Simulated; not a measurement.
# AlClFH3OSi: molecular dynamics

Aim: follow the molecule's vibrations and see whether its bonds hold. The start is relaxed first. Runs: 100 steps of 0.5 fs under a Nosé-Hoover thermostat, set from 200 K to 400 K by a schedule; 100 steps of 1 fs under a Langevin thermostat at 1000 K; 100 steps of 0.25 fs at constant energy, with velocities drawn for 700 K.

All numbers below are computed with an electronic-structure code (RKS B3LYP-D4/6-31G*).

## 1. The structure to begin with

Bond lengths: Al1–O2 1.780 Å, O2–Si3 1.680 Å, Si3–H4 1.460 Å, Si3–H5 1.460 Å, Si3–H6 1.460 Å, Al1–Cl7 2.230 Å, Al1–F8 1.690 Å. Angles: Al1–O2–Si3 125.0°, O2–Al1–Cl7 120.0°, O2–Al1–F8 120.0°, Cl7–Al1–F8 120.0°, O2–Si3–H4 109.5°, O2–Si3–H5 109.5°, O2–Si3–H6 109.5°, H4–Si3–H5 109.4°, H4–Si3–H6 109.4°, H5–Si3–H6 109.4°.

As a file:

```xyz
8

Al    0.0000    0.0000    0.0000
O     0.0000    0.0000    1.7800
Si   -1.3147   -0.4067    2.7436
H    -2.2390   -1.2403    1.9804
H    -0.8506   -1.1432    3.9157
H    -1.9987    0.8095    3.1733
Cl    1.9312    0.0000   -1.1150
F    -1.4635    0.0000   -0.8450
```

## 2. Relaxing the start

Input file input.yaml:

```yaml
crystal:
  periodic: [false, false, false]
  atoms:
    - { symbol: Al, position_ang: [0.0, 0.0, 0.0] }
    - { symbol: O, position_ang: [0.0, 0.0, 1.78] }
    - { symbol: Si, position_ang: [-1.3147, -0.4067, 2.7436] }
    - { symbol: H, position_ang: [-2.239, -1.2403, 1.9804] }
    - { symbol: H, position_ang: [-0.8506, -1.1432, 3.9157] }
    - { symbol: H, position_ang: [-1.9987, 0.8095, 3.1733] }
    - { symbol: Cl, position_ang: [1.9312, 0.0, -1.115] }
    - { symbol: F, position_ang: [-1.4635, 0.0, -0.845] }
basis:
  gaussian: { orbitals: "6-31G*" }
hamiltonian:
  xc: b3lyp
  dispersion: d4
relax:
  f_tol: 0.02
  max_steps: 40
output:
  orbitals: {}
```

The run is started by

```
dft run input.yaml --threads 2 --pin off --max-ram 3072MiB --backend cpu --events-out ev --progress --plain --runs-dir out
```

The program printed (excerpt; [...] marks lines left out):

```text
Warning: RAYON_NUM_THREADS=2 ignored (pool sized by the plan → 2); use --threads N
[...]
Functional definition: B3LYP
[...]
904 factors; integrals over basis functions are off by at most 5.2e-4 eV
[...]
mean field -31815.93128231 eV, -1169.2139090120 hartree, gradient 7.9e-5 eV, S^2 0.000000; 0 other end points of the search recorded, 0 dependent functions left out
[...]
reference -31815.93157110 eV, -1169.2139196249 hartree; 32, 32 occupied and 61, 61 virtual orbitals, 904 factors
relax step   1: F+E_penalty+E_count = -31816.22044669 eV  Δ(F+E_penalty+E_count) = +0.000e0 eV  max|allowed force component| = 2.035e0 eV/Å  Δτ_max = 0.0000 Å  (26 SCF iters, accepted)
[...]
relax step   4: F+E_penalty+E_count = -31816.56465061 eV  Δ(F+E_penalty+E_count) = -1.703e-2 eV  max|allowed force component| = 2.295e-1 eV/Å  Δτ_max = 0.0699 Å  (26 SCF iters, accepted)
[...]
relax step   7: F+E_penalty+E_count = -31816.62547165 eV  Δ(F+E_penalty+E_count) = -2.051e-2 eV  max|allowed force component| = 8.820e-2 eV/Å  Δτ_max = 0.2000 Å  (29 SCF iters, accepted)
[...]
relax step  10: F+E_penalty+E_count = -31816.62938748 eV  Δ(F+E_penalty+E_count) = -7.285e-4 eV  max|allowed force component| = 2.787e-2 eV/Å  Δτ_max = 0.0193 Å  (26 SCF iters, accepted)
[...]
relax step  11: F+E_penalty+E_count = -31816.61242746 eV  Δ(F+E_penalty+E_count) = +1.696e-2 eV  max|allowed force component| = 3.304e-1 eV/Å  Δτ_max = 0.1747 Å  (27 SCF iters, rejected (line search))
[...]
relax step  12: F+E_penalty+E_count = -31816.63096116 eV  Δ(F+E_penalty+E_count) = -1.574e-3 eV  max|allowed force component| = 7.248e-3 eV/Å  Δτ_max = 0.0596 Å  (25 SCF iters, accepted)
[...]
904 factors; integrals over basis functions are off by at most 5.8e-4 eV
mean field -31816.33767705 eV, -1169.2288437434 hartree, gradient 8.6e-5 eV, S^2 0.000000; 0 other end points of the search recorded, 0 dependent functions left out
[...]
reference -31816.33796924 eV, -1169.2288544812 hartree; 32, 32 occupied and 61, 61 virtual orbitals, 904 factors
```

## 3. The log goes on: start relaxed

The log, continued (excerpt; [...] marks lines left out):

```text
relax step  13: F+E_penalty+E_count = -31816.63226858 eV  Δ(F+E_penalty+E_count) = -1.307e-3 eV  max|allowed force component| = 4.800e-2 eV/Å  Δτ_max = 0.0952 Å  (25 SCF iters, accepted)
[...]
relax step  15: F+E_penalty+E_count = -31816.63281786 eV  Δ(F+E_penalty+E_count) = -5.493e-4 eV  max|allowed force component| = 3.003e-2 eV/Å  Δτ_max = 0.0182 Å  (26 SCF iters, accepted)
[...]
relax step  17: F+E_penalty+E_count = -31816.63217178 eV  Δ(F+E_penalty+E_count) = +1.127e-3 eV  max|allowed force component| = 1.222e-1 eV/Å  Δτ_max = 0.1100 Å  (28 SCF iters, rejected (line search))
[...]
relax step  19: F+E_penalty+E_count = -31816.63393950 eV  Δ(F+E_penalty+E_count) = -2.868e-4 eV  max|allowed force component| = 1.972e-2 eV/Å  Δτ_max = 0.0549 Å  (25 SCF iters, accepted)
[...]
reference -31816.33813747 eV, -1169.2288606636 hartree; 32, 32 occupied and 61, 61 virtual orbitals, 904 factors
Total energy: -31816.63432920 eV, -1169.2397455087 hartree
Atom 0 at    -0.096952     0.011192    -0.230398 Å, force    -0.018019    -0.007639     0.019164 eV/Å
Atom 1 at    -0.863628    -0.215938     1.243100 Å, force     0.005661     0.001730     0.002171 eV/Å
Atom 2 at    -1.374919    -0.454456     2.793431 Å, force     0.007920    -0.009509    -0.015563 eV/Å
Atom 3 at    -2.518445    -1.404352     2.802627 Å, force     0.010061     0.009882     0.000723 eV/Å
Atom 4 at    -0.275040    -1.016910     3.621310 Å, force    -0.003631    -0.001897    -0.003694 eV/Å
Atom 5 at    -1.807683     0.839014     3.382957 Å, force    -0.006832     0.004382     0.000234 eV/Å
Atom 6 at     1.986011     0.060561    -0.378614 Å, force     0.004395     0.000718     0.001160 eV/Å
Atom 7 at    -0.984645     0.200189    -1.601413 Å, force     0.000446     0.002334    -0.004194 eV/Å
Dipole moment:    -0.121929    -0.040124     0.268057 e Å
```

It took 69 s on 2 threads of Arm Neoverse V1, shared host; peak memory 0.19 GiB.

The steps of the relaxation:

| step | energy from step 1 (eV) | largest force component (eV/Å) |
| --- | --- | --- |
| 1 | 0.0000 | 2.0354 |
| 2 | -0.2717 | 1.0827 |
| 3 | -0.3272 | 0.3636 |
| 4 | -0.3442 | 0.2295 |
| 5 | -0.3732 | 0.2366 |
| 6 | -0.3845 | 0.2747 |
| 7 | -0.4050 | 0.0882 |
| 8 | -0.4054 | 0.1653 |
| 9 | -0.4082 | 0.0438 |
| 10 | -0.4089 | 0.0279 |
| 11x | -0.3920 | 0.3304 |
| 12 | -0.4105 | 0.0072 |
| 13 | -0.4118 | 0.0480 |
| 14x | -0.4118 | 0.0906 |
| 15 | -0.4124 | 0.0300 |
| 16 | -0.4129 | 0.0291 |
| 17x | -0.4117 | 0.1222 |
| 18 | -0.4132 | 0.0157 |
| 19 | -0.4135 | 0.0197 |
| 20x | -0.4134 | 0.0332 |
| 21 | -0.4136 | 0.0207 |
| 22 | -0.4136 | 0.0192 |

Step 1 is the start. 4 steps were tried and not accepted (11, 14, 17, 20; marked x where the table lists them).

After: Bond lengths: Al1–O2 1.676 Å, O2–Si3 1.650 Å, Si3–H4 1.487 Å, Si3–H5 1.487 Å, Si3–H6 1.486 Å, Al1–Cl7 2.089 Å, Al1–F8 1.644 Å. Angles: Al1–O2–Si3 170.8°, O2–Al1–Cl7 121.4°, O2–Al1–F8 120.1°, Cl7–Al1–F8 118.5°, O2–Si3–H4 109.7°, O2–Si3–H5 110.4°, O2–Si3–H6 109.7°, H4–Si3–H5 108.9°, H4–Si3–H6 109.3°, H5–Si3–H6 108.9°.

## 4. Run 1

100 steps of 0.5 fs under a Nosé-Hoover thermostat, set from 200 K to 400 K by a schedule, from the relaxed start.

Input file input.yaml:

```yaml
crystal:
  periodic: [false, false, false]
  atoms:
    - { symbol: Al, position_ang: [-0.096952, 0.011192, -0.230398] }
    - { symbol: O, position_ang: [-0.863628, -0.215938, 1.2431] }
    - { symbol: Si, position_ang: [-1.374919, -0.454456, 2.793431] }
    - { symbol: H, position_ang: [-2.518445, -1.404352, 2.802627] }
    - { symbol: H, position_ang: [-0.27504, -1.01691, 3.62131] }
    - { symbol: H, position_ang: [-1.807683, 0.839014, 3.382957] }
    - { symbol: Cl, position_ang: [1.986011, 0.060561, -0.378614] }
    - { symbol: F, position_ang: [-0.984645, 0.200189, -1.601413] }
basis:
  gaussian: { orbitals: "6-31G*" }
hamiltonian:
  xc: b3lyp
  dispersion: d4
md:
  timestep: 0.5
  n_steps: 100
  ensemble: nvt_nose_hoover
  temperature: 200.0
  initial_velocities: maxwell_boltzmann
  seed: 978074
  nose_hoover: { tau: 20.0, chain_length: 1 }
  temperature_schedule:
    - { n_steps: 25, end_temperature: 200.0 }
    - { n_steps: 75, end_temperature: 400.0 }
```

The run is started by

```
dft run input.yaml --threads 2 --pin off --max-ram 3072MiB --backend cpu --events-out ev --progress --plain --runs-dir out
```

The program printed (excerpt; [...] marks lines left out):

```text
Warning: RAYON_NUM_THREADS=2 ignored (pool sized by the plan → 2); use --threads N
[...]
[... 1 set-up line as earlier in the session ...]
[...]
903 factors; integrals over basis functions are off by at most 5.9e-4 eV
[...]
mean field -31816.33784538 eV, -1169.2288499294 hartree, gradient 1.2e-5 eV, S^2 0.000000; 0 other end points of the search recorded, 0 dependent functions left out
[...]
reference -31816.33813528 eV, -1169.2288605829 hartree; 32, 32 occupied and 61, 61 virtual orbitals, 903 factors
md step     0: t =     0.00 fs  T =   200.0 K (target 200.0 K)  F+E_penalty+E_count = -31816.63403712 eV  E_kin = 0.155112 eV  conserved = -31816.47892512 eV  (25 SCF iters)
[...]
md step    12: t =     6.00 fs  T =   126.1 K (target 200.0 K)  F+E_penalty+E_count = -31816.57494350 eV  E_kin = 0.097807 eV  conserved = -31816.47871894 eV  (23 SCF iters)
[...]
md step    24: t =    12.00 fs  T =    90.2 K (target 200.0 K)  F+E_penalty+E_count = -31816.54045961 eV  E_kin = 0.069961 eV  conserved = -31816.47845343 eV  (23 SCF iters)
[...]
md step    36: t =    18.00 fs  T =   142.4 K (target 228.0 K)  F+E_penalty+E_count = -31816.56165958 eV  E_kin = 0.110473 eV  conserved = -31816.47841950 eV  (23 SCF iters)
[...]
md step    48: t =    24.00 fs  T =   144.9 K (target 260.0 K)  F+E_penalty+E_count = -31816.53526667 eV  E_kin = 0.112361 eV  conserved = -31816.47854238 eV  (23 SCF iters)
md step    49: t =    24.50 fs  T =   130.7 K (target 262.7 K)  F+E_penalty+E_count = -31816.52188814 eV  E_kin = 0.101368 eV  conserved = -31816.47843317 eV  (24 SCF iters)
md step    50: t =    25.00 fs  T =   118.7 K (target 265.3 K)  F+E_penalty+E_count = -31816.51033814 eV  E_kin = 0.092038 eV  conserved = -31816.47833395 eV  (23 SCF iters)
```

## 5. The output, continued: dynamics from the start

Output, continued (excerpt; [...] marks lines left out):

```text
md step    51: t =    25.50 fs  T =   110.8 K (target 268.0 K)  F+E_penalty+E_count = -31816.50218464 eV  E_kin = 0.085969 eV  conserved = -31816.47826265 eV  (22 SCF iters)
[...]
md step    63: t =    31.50 fs  T =   208.3 K (target 300.0 K)  F+E_penalty+E_count = -31816.53529350 eV  E_kin = 0.161584 eV  conserved = -31816.47852726 eV  (23 SCF iters)
[...]
md step    75: t =    37.50 fs  T =   280.6 K (target 332.0 K)  F+E_penalty+E_count = -31816.52361781 eV  E_kin = 0.217637 eV  conserved = -31816.47871746 eV  (23 SCF iters)
[...]
md step    87: t =    43.50 fs  T =   326.7 K (target 364.0 K)  F+E_penalty+E_count = -31816.48016579 eV  E_kin = 0.253344 eV  conserved = -31816.47859649 eV  (24 SCF iters, 3 dispersion substeps)
[...]
Total energy: -31816.49900498 eV, -1169.2347724353 hartree
Atom 0 at    -0.169533    -0.027188    -0.256712 Å, force    -0.451198     0.476294    -0.512374 eV/Å
Atom 1 at    -1.028507    -0.119822     1.211099 Å, force     0.389359     0.208237    -1.058705 eV/Å
Atom 2 at    -1.218953    -0.468394     2.803395 Å, force    -1.630860    -0.310220     0.197570 eV/Å
Atom 3 at    -2.526989    -1.294068     2.916310 Å, force     0.895305     0.493925     0.067747 eV/Å
Atom 4 at    -0.087664    -1.234600     3.279826 Å, force     0.578561    -0.470523     0.296193 eV/Å
Atom 5 at    -1.354224     0.742243     3.666503 Å, force     0.021400    -0.002759    -0.216733 eV/Å
Atom 6 at     1.926417     0.058756    -0.270167 Å, force    -0.103283    -0.107950     0.059890 eV/Å
Atom 7 at    -0.895628     0.208560    -1.757138 Å, force     0.300717    -0.287004     1.166413 eV/Å
Dipole moment:    -0.088518    -0.113967     0.276840 e Å
```

Wall time 4.4 min (2 threads of Arm Neoverse V1, shared host); peak memory 0.19 GiB.

## 6. The trajectory

The trajectory, every 6 steps (energies from step 0):

| time (fs) | T (K) | potential energy change (meV/atom) | conserved energy change (meV/atom) |
| --- | --- | --- | --- |
| 0.0 | 200 | 0.0 | 0.00 |
| 3.0 | 134 | 6.4 | 0.05 |
| 6.0 | 126 | 7.4 | 0.03 |
| 9.0 | 98 | 10.5 | 0.04 |
| 12.0 | 90 | 11.7 | 0.06 |
| 15.0 | 171 | 4.8 | 0.01 |
| 18.0 | 142 | 9.0 | 0.06 |
| 21.0 | 178 | 7.1 | 0.02 |
| 24.0 | 145 | 12.3 | 0.05 |
| 27.0 | 124 | 16.0 | 0.07 |
| 30.0 | 218 | 9.6 | 0.01 |
| 33.0 | 191 | 15.8 | 0.09 |
| 36.0 | 269 | 12.3 | 0.03 |
| 39.0 | 236 | 20.7 | 0.08 |
| 42.0 | 229 | 25.8 | 0.11 |
| 45.0 | 393 | 16.9 | 0.03 |
| 48.0 | 399 | 25.0 | 0.16 |
| 50.0 | 551 | 16.9 | 0.07 |

time (fs), T (K) and a bar:
```
      0.0        200 ########
      2.0        162 ######
      4.5        117 ###
      6.5        128 ###
      8.5        108 ##
     11.0         74 
     13.0        122 ###
     15.0        171 ######
     17.5        147 #####
     19.5        151 #####
     21.5        183 #######
     24.0        145 ####
     26.0        109 ##
     28.5        179 #######
     30.5        219 #########
     32.5        193 #######
     35.0        235 ##########
     37.0        284 #############
     39.0        236 ##########
     41.5        207 ########
     43.5        327 ################
     45.5        397 ####################
     48.0        399 ####################
     50.0        551 ##############################
```

## 7. Positions and forces

Positions (Å) and forces (eV/Å):

```xyz
8
time_fs=6.0 T=126 dE=0.0591
Al   -0.087   -0.004   -0.230   -0.884    0.195   -0.621
O    -0.870   -0.203    1.234   -0.165   -0.002    0.463
Si   -1.365   -0.456    2.807   -0.363    0.018   -1.062
H    -2.551   -1.395    2.726    0.442    0.244    0.291
H    -0.218   -0.996    3.544    0.111   -0.279    0.340
H    -1.773    0.832    3.426   -0.046   -0.033    0.016
Cl    1.969    0.063   -0.370    0.514   -0.015   -0.036
F    -0.978    0.209   -1.626    0.392   -0.130    0.609
8
time_fs=12.5 T=105 dE=0.0831
Al   -0.089   -0.019   -0.237   -1.172    0.286   -0.435
O    -0.881   -0.188    1.234   -0.081    0.027    0.256
Si   -1.355   -0.457    2.809    1.309    0.278   -0.402
H    -2.494   -1.350    2.741   -0.517   -0.517    0.215
H    -0.161   -1.051    3.553   -0.668    0.157   -0.192
H    -1.748    0.812    3.478    0.007   -0.013   -0.045
Cl    1.955    0.065   -0.360    0.759   -0.034   -0.045
F    -0.963    0.215   -1.641    0.363   -0.184    0.648
8
time_fs=19.0 T=145 dE=0.0742
Al   -0.107   -0.031   -0.251   -0.535    0.245    0.464
O    -0.894   -0.171    1.241    0.134    0.017   -0.341
Si   -1.333   -0.456    2.804   -1.367   -0.387   -0.285
H    -2.532   -1.418    2.842    0.588    0.544   -0.085
H    -0.272   -1.094    3.542    0.755   -0.342    0.402
H    -1.721    0.789    3.515    0.030    0.098   -0.128
Cl    1.949    0.067   -0.350    0.526   -0.069   -0.013
F    -0.940    0.219   -1.644   -0.130   -0.106   -0.012
8
time_fs=25.0 T=119 dE=0.1237
Al   -0.134   -0.039   -0.259    0.539    0.203    1.120
O    -0.906   -0.154    1.240    0.080   -0.124   -0.492
Si   -1.321   -0.459    2.797    0.971   -0.206    1.093
H    -2.442   -1.363    2.923   -0.759   -0.434   -0.247
H    -0.228   -1.195    3.603   -0.372    0.594   -0.613
H    -1.679    0.797    3.507    0.104    0.067   -0.112
Cl    1.948    0.069   -0.341    0.084   -0.110    0.016
F    -0.919    0.220   -1.647   -0.647    0.011   -0.765
8
time_fs=31.0 T=216 dE=0.0882
Al   -0.159   -0.046   -0.255    1.139    0.320    0.529
O    -0.917   -0.137    1.230   -0.230   -0.347    0.096
Si   -1.301   -0.466    2.801   -0.961    0.067   -0.002
H    -2.509   -1.374    2.926    0.334    0.354   -0.230
H    -0.236   -1.155    3.513    0.600   -0.207    0.189
H    -1.600    0.830    3.462    0.000   -0.027    0.068
Cl    1.949    0.069   -0.329   -0.250   -0.144    0.038
F    -0.906    0.222   -1.664   -0.631   -0.016   -0.688
8
time_fs=37.5 T=281 dE=0.1104
Al   -0.172   -0.049   -0.242    1.020    0.571   -0.975
O    -0.939   -0.125    1.218   -0.517   -0.428    0.574
Si   -1.284   -0.473    2.806    0.546    0.394   -0.352
H    -2.518   -1.299    2.850    0.105   -0.072    0.169
H    -0.077   -1.145    3.427   -0.545    0.071   -0.079
H    -1.496    0.858    3.433   -0.103   -0.166    0.267
Cl    1.947    0.068   -0.314   -0.388   -0.159    0.052
F    -0.903    0.223   -1.700   -0.117   -0.211    0.344
8
time_fs=44.0 T=357 dE=0.1406
Al   -0.173   -0.043   -0.240    0.267    0.650   -1.312
O    -0.979   -0.121    1.217   -0.142   -0.153   -0.249
Si   -1.256   -0.475    2.807    0.511    0.544   -0.350
H    -2.511   -1.246    2.820   -0.065   -0.297    0.367
H    -0.025   -1.150    3.334   -0.430   -0.149    0.122
H    -1.411    0.826    3.508   -0.117   -0.113    0.198
Cl    1.939    0.064   -0.294   -0.307   -0.146    0.058
F    -0.902    0.219   -1.737    0.283   -0.336    1.166
8
time_fs=50.0 T=551 dE=0.1353
Al   -0.170   -0.027   -0.257   -0.451    0.476   -0.512
O    -1.028   -0.120    1.211    0.389    0.208   -1.059
Si   -1.219   -0.468    2.803   -1.631   -0.310    0.198
H    -2.527   -1.294    2.916    0.895    0.494    0.068
H    -0.088   -1.235    3.280    0.579   -0.470    0.296
H    -1.354    0.742    3.667    0.021   -0.003   -0.217
Cl    1.926    0.059   -0.270   -0.103   -0.108    0.060
F    -0.896    0.209   -1.757    0.301   -0.287    1.166
```

On run 1: The set-point goes from 200 to 400 K in 50 fs, and the last tenth of the run averages 429 K. Such a rate, of order 10^16 K/s, is far beyond any furnace or quench. The conserved energy strays from its start by at most 0.16 meV/atom, 0.8 % of the mean kinetic energy, so a step of 0.5 fs is short enough over this time. The bonds all hold.

## 8. Run 2

100 steps of 1 fs under a Langevin thermostat at 1000 K, from the relaxed start.

input.yaml, as its differences from that of step 4:

```diff
@@ -17,11 +17,8 @@
 md:
-  timestep: 0.5
+  timestep: 1.0
   n_steps: 100
-  ensemble: nvt_nose_hoover
-  temperature: 200.0
+  ensemble: nvt_langevin
+  temperature: 1000.0
   initial_velocities: maxwell_boltzmann
-  seed: 978074
-  nose_hoover: { tau: 20.0, chain_length: 1 }
-  temperature_schedule:
-    - { n_steps: 25, end_temperature: 200.0 }
-    - { n_steps: 75, end_temperature: 400.0 }
+  seed: 70380
+  friction: 0.05
```

The run is started by

```
dft run input.yaml --threads 2 --pin off --max-ram 3072MiB --backend cpu --events-out ev --progress --plain --runs-dir out
```

The program printed (excerpt; [...] marks lines left out):

```text
Warning: RAYON_NUM_THREADS=2 ignored (pool sized by the plan → 2); use --threads N
[...]
[... 1 set-up line as earlier in the session ...]
[...]
903 factors; integrals over basis functions are off by at most 5.9e-4 eV
[...]
mean field -31816.33784538 eV, -1169.2288499294 hartree, gradient 1.2e-5 eV, S^2 0.000000; 0 other end points of the search recorded, 0 dependent functions left out
[...]
reference -31816.33813528 eV, -1169.2288605829 hartree; 32, 32 occupied and 61, 61 virtual orbitals, 903 factors
md step     0: t =     0.00 fs  T =   875.0 K  F+E_penalty+E_count = -31816.63403712 eV  E_kin = 0.904820 eV  (25 SCF iters)
[...]
md step    12: t =    12.00 fs  T =   566.3 K  F+E_penalty+E_count = -31816.27987180 eV  E_kin = 0.585586 eV  (27 SCF iters, 3 dispersion substeps)
[...]
md step    24: t =    24.00 fs  T =   887.3 K  F+E_penalty+E_count = -31816.10059820 eV  E_kin = 0.917571 eV  (27 SCF iters, 3 dispersion substeps)
[...]
md step    36: t =    36.00 fs  T =   755.5 K  F+E_penalty+E_count = -31815.87423591 eV  E_kin = 0.781268 eV  (27 SCF iters, 3 dispersion substeps)
[...]
md step    48: t =    48.00 fs  T =  1134.3 K  F+E_penalty+E_count = -31815.78609202 eV  E_kin = 1.172920 eV  (27 SCF iters, 3 dispersion substeps)
md step    49: t =    49.00 fs  T =  1064.6 K  F+E_penalty+E_count = -31815.84451980 eV  E_kin = 1.100838 eV  (27 SCF iters, 3 dispersion substeps)
```

## 9. The log goes on: dynamics from the start

Output, continued (excerpt; [...] marks lines left out):

```text
md step    50: t =    50.00 fs  T =   889.9 K  F+E_penalty+E_count = -31815.84650122 eV  E_kin = 0.920241 eV  (29 SCF iters, 3 dispersion substeps)
[...]
md step    62: t =    62.00 fs  T =  1211.0 K  F+E_penalty+E_count = -31815.82064548 eV  E_kin = 1.252258 eV  (26 SCF iters, 3 dispersion substeps)
[...]
md step    74: t =    74.00 fs  T =   922.0 K  F+E_penalty+E_count = -31816.20731555 eV  E_kin = 0.953429 eV  (26 SCF iters, 5 dispersion substeps)
[...]
md step    86: t =    86.00 fs  T =   987.5 K  F+E_penalty+E_count = -31815.94338553 eV  E_kin = 1.021204 eV  (28 SCF iters, 5 dispersion substeps)
[...]
md step    98: t =    98.00 fs  T =  1102.0 K  F+E_penalty+E_count = -31816.01058862 eV  E_kin = 1.139550 eV  (28 SCF iters, 3 dispersion substeps)
[...]
md step   100: t =   100.00 fs  T =  1030.9 K  F+E_penalty+E_count = -31815.98704078 eV  E_kin = 1.066068 eV  (28 SCF iters, 3 dispersion substeps)
Total energy: -31815.98733081 eV, -1169.2159687566 hartree
Atom 0 at    -0.211554     0.187534    -0.084659 Å, force    -2.403552     1.229473    -1.638517 eV/Å
Atom 1 at    -0.850809    -0.090226     1.423188 Å, force    -0.051240    -0.309026    -0.057872 eV/Å
Atom 2 at    -0.995724    -0.464576     3.028628 Å, force    -0.431751     1.636526    -0.038368 eV/Å
Atom 3 at    -1.864736    -1.660660     3.109072 Å, force     0.145131    -0.168769     0.314410 eV/Å
Atom 4 at     0.420526    -0.664695     3.628854 Å, force    -1.102117     0.147707    -0.144197 eV/Å
Atom 5 at    -1.834465     0.813513     3.510888 Å, force     1.049595    -1.404351     0.150574 eV/Å
Atom 6 at     1.705936     0.067118    -0.535609 Å, force     2.824427    -0.426461    -0.258132 eV/Å
Atom 7 at    -0.943746     0.825644    -1.494100 Å, force    -0.030493    -0.705099     1.672102 eV/Å
Dipole moment:    -0.090526    -0.257148     0.501454 e Å
```

It took 4.4 min on 2 threads of Arm Neoverse V1, shared host; peak memory 0.19 GiB.

(Part 1 of 2 ends here.)
